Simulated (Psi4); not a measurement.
**wB97M-V/def2-SVPD (sweep point 2) run of ZnF2 (SMILES [F][Zn][F])**

Aim: the vertical ionisation energy of ZnF2 at wB97M-V/def2-SVPD (sweep point 2), from 2 runs. 

The calculation is run with Psi4 1.11.

## (1) Starting point

ZnF2 has 3 atoms, charge 0, and is taken as a singlet. SMILES: `[F][Zn][F]`. The shape comes from GFN1-xTB, which is rough for such elements, and wasn't checked as a minimum.

Bond lengths: Zn1–F2 1.658 Å, Zn1–F3 1.656 Å. Angles: F2–Zn1–F3 178.9°.

## (2) The energy at wB97M-V/def2-SVPD (sweep point 2)

job.inp

```
memory 1600 MB

molecule m {
  0 1
  Zn    -0.009230    -0.005300    -0.000580
  F     -0.012290    -0.018300     1.657000
  F      0.021520     0.023590    -1.656420
  symmetry c1
}

set globals {
  basis                def2-SVPD
  puream               true
  scf_type             pk
  dft_radial_points    99
  dft_spherical_points 590
}

E, wfn = energy('wb97m-v', return_wfn=True)
print_variables()
```

Run with:

```sh
$ psi4 job.inp job.out -n 1
```

job.out:

```text
[...]
  Running in c1 symmetry.
[...]
  Nuclear repulsion =  185.387666656451188
[...]
  Multiplicity = 1
[...]
  Nalpha       = 24
  Nbeta        = 24
[...]
    Number of basis functions: 80
[...]
   @RKS iter   1: -1976.92410246705708   -1.83922e+00   2.83487e-02 DIIS/ADIIS
[...]
   @RKS iter  10: -1978.60596698767654   -3.82988e-09   4.36138e-07 DIIS
[...]
    Orbital Energies [Eh]
    ---------------------
    Doubly Occupied:
       1A   -347.899536     2A    -42.562117     3A    -37.449042
       4A    -37.449041     5A    -37.444035     6A    -24.885163
       7A    -24.884994     8A     -5.061441     9A     -3.422383
      10A     -3.422382    11A     -3.420751    12A     -1.262059
      13A     -1.246472    14A     -0.701609    15A     -0.690326
      16A     -0.690322    17A     -0.673072    18A     -0.673072
      19A     -0.535704    20A     -0.520875    21A     -0.518603
      22A     -0.518448    23A     -0.485334    24A     -0.485329
[...]
  @RKS Final Energy: -1978.60596698767654
   => Energetics <=
    Nuclear Repulsion Energy =            185.3876666564511879
    One-Electron Energy =               -3129.5435545963227923
    Two-Electron Energy =                1037.4024786699192191
    DFT Exchange-Correlation Energy =     -72.0550756881735310
    Empirical Dispersion Energy =           0.0000000000000000
    VV10 Nonlocal Energy =                  0.2025179704494998
    Total Energy =                      -1978.6059669876765383
[...]
 Multipole Moments:
 ------------------------------------------------------------------------------------
     Multipole            Electronic (a.u.)      Nuclear  (a.u.)        Total (a.u.)
 ------------------------------------------------------------------------------------
 L = 1.  Multiply by 2.5417464519 to convert [e a0] to [Debye]
 Dipole X            :          0.0352806           -0.0032023            0.0320783
 Dipole Y            :         -0.0026563            0.0001745           -0.0024817
 Dipole Z            :         -0.0000000           -0.0000000           -0.0000000
 Magnitude           :                                                    0.0321741
[...]
```

Wall time 17 s (1 thread of Intel Xeon Platinum 8488C (Sapphire Rapids), shared host); peak memory 1.1 GiB.

## (3) The doublet cation at the same level

job.inp

```
memory 1600 mb

molecule {
  1 2
  Zn    -0.009230    -0.005300    -0.000580
  F     -0.012290    -0.018300     1.657000
  F      0.021520     0.023590    -1.656420
  symmetry c1
}

set basis def2-SVPD
set reference uks
set puream true
set scf_type pk
set dft_radial_points 99
set dft_spherical_points 590
set maxiter 150

E = energy("wb97m-v")
print_variables()
```

Run with:

```sh
$ psi4 job.inp job.out -n 1
```

job.out:

```text
[...]
  Running in c1 symmetry.
[...]
  Nuclear repulsion =  185.387666656451188
[...]
  Multiplicity = 2
[...]
  Nalpha       = 24
  Nbeta        = 23
[...]
    Number of basis functions: 80
[...]
   @UKS iter   1: -1976.32542903863191   -1.24055e+00   2.90747e-02 ADIIS/DIIS
[...]
   @UKS iter  12: -1978.09847452213921   -4.41178e-08   9.04271e-07 DIIS
[...]
   @S^2 Observed:                7.610875262E-01
[...]
    Orbital Energies [Eh]
    ---------------------
    Alpha Occupied:
       1A   -348.238591     2A    -42.902267     3A    -37.791361
       4A    -37.785713     5A    -37.784377     6A    -25.257221
       7A    -25.256221     8A     -5.398639     9A     -3.762944
      10A     -3.761818    11A     -3.751313    12A     -1.618776
      13A     -1.604104    14A     -1.041741    15A     -1.033249
      16A     -1.020131    17A     -1.002451    18A     -1.002289
      19A     -0.890236    20A     -0.879458    21A     -0.859816
      22A     -0.855995    23A     -0.849404    24A     -0.826732
    Alpha Virtual:
      25A     -0.248622    26A     -0.177490    27A     -0.171679
[...]
  @UKS Final Energy: -1978.09847452213921
   => Energetics <=
    Nuclear Repulsion Energy =            185.3876666564511879
    One-Electron Energy =               -3113.4056683409789912
    Two-Electron Energy =                1021.5358997025757617
    DFT Exchange-Correlation Energy =     -71.8160741949071166
    Empirical Dispersion Energy =           0.0000000000000000
    VV10 Nonlocal Energy =                  0.1997016547200433
    Total Energy =                      -1978.0984745221392131
[...]
 Multipole Moments:
 ------------------------------------------------------------------------------------
     Multipole            Electronic (a.u.)      Nuclear  (a.u.)        Total (a.u.)
 ------------------------------------------------------------------------------------
 L = 1.  Multiply by 2.5417464519 to convert [e a0] to [Debye]
 Dipole X            :          0.0287981           -0.0032023            0.0255958
 Dipole Y            :          0.0052998            0.0001745            0.0054743
 Dipole Z            :         -0.0000010           -0.0000000           -0.0000010
 Magnitude           :                                                    0.0261746
[...]
```

It took 23 s on 1 thread of Intel Xeon Platinum 8488C (Sapphire Rapids), shared host; peak memory 1.1 GiB.

## (4) What came out

At wB97M-V/def2-SVPD (sweep point 2):

| quantity | value |
| --- | --- |
| singlet ZnF2: total energy | -1978.60597 Eh |
| singlet ZnF2: dipole moment | 0.08 D |
| singlet ZnF2: HOMO energy | -13.21 eV |
| singlet ZnF2: LUMO energy | -0.06 eV |
| singlet ZnF2: HOMO–LUMO gap | 13.15 eV |
| doublet cation: total energy | -1978.09847 Eh |
| doublet cation: HOMO energy (highest over α and β) | -20.08 eV |
| doublet cation: LUMO energy (lowest over α and β) | -14.47 eV |
| doublet cation: ⟨S²⟩ | 0.761 |
| vertical ionisation energy (to the doublet cation) | 13.810 eV |

What this shows: The vertical ionisation energy comes to 13.81 eV (1332 kJ/mol). −ε(HOMO) before ionisation, 13.21 eV, is 0.60 eV below this ionisation energy.
